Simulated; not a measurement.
# Bi2S: the cost of one run

Method: DFT PBE+D3(BJ), scalar-relativistic, plane waves, PAW.

26 further runs of the same task are left out: 26 set aside as unsound or not needed.

### Step 1. The structure to begin with

Symmetry: Cm, No. 8, monoclinic system. Conventional cell: a = 7.411 Å, b = 4.279 Å, c = 18.747 Å, α = 90.00°, β = 90.00°, γ = 90.00°. Bi (site symmetry m) is surrounded by 1 S at 2.16 Å. Around Bi (site symmetry m) lie 3 Bi at 3.03 Å and 1 S at 3.25 Å. S (site symmetry m) has 1 Bi at 2.16 Å as nearest neighbours.

As a file:

```
CELL_PARAMETERS angstrom
4.27902 0.00000 0.00000
-2.13951 3.70574 0.00000
0.00000 0.00000 18.74715
ATOMIC_POSITIONS crystal
Bi 0.33333 0.66667 0.30656
Bi 0.66667 0.33333 0.21337
S 0.55556 0.44444 0.38124
```

This is the geometry of the first run shown, built on a cell relaxed beforehand with the same method.

### Step 2. The scan

Atoms count from 1 in the order of the input.

S is moved along a line over the surface and along the normal, above a rigid substrate.

The axes are (1) position of S3 along the long diagonal of the hexagonal surface cell, from above Bi1: 9 values from 0.00 to 6.59 Å, periodic; (2) height of S3 above the plane of Bi1: 8 values from 0.11 to 4.29 Å.

Nothing else is relaxed. Points are written as (first, second).

### Step 3. Grid point (1.65 Å, 1.40 Å)

A dipole layer in the vacuum cancels the field that periodic copies would set up if the slab's two faces differ.

input.yaml reads:

```yaml
crystal:
  lattice:
    - [4.279019137, 0.0, 0.0]
    - [-2.1395095685, 3.705739276, 0.0]
    - [0.0, 0.0, 18.7471505502]
  atoms:
    - { symbol: Bi, position: [0.3333333333, 0.6666666667, 0.3065612843] }
    - { symbol: Bi, position: [0.6666666667, 0.3333333333, 0.2133657587] }
    - { symbol: S, position: [0.5555555556, 0.4444444444, 0.3812392999], spin: 2.0 }
basis:
  ecutwfc: 420
kpoints:
  mp_grid: { grid: [6, 6, 1] }
hamiltonian:
  xc: pbe
  dispersion: d3bj
scf:
  occupations: { method: gaussian, width: 0.05 }
output:
  forces: true
  eigenvalues: true
  populations: true
magnetization:
  spin_polarized: true
efield:
  axis: 3
  dipole_correction: true
  ramp_width: 0.04
```

On the command line:

```bash
dft run input.yaml --threads 1 --pin off --max-ram 3072MiB --backend cpu --events-out ev --progress --plain --runs-dir out
```

What time and memory should one allow on 1 thread of Arm Neoverse V2, shared host?

About 34 s, with a peak of 0.5 GiB.
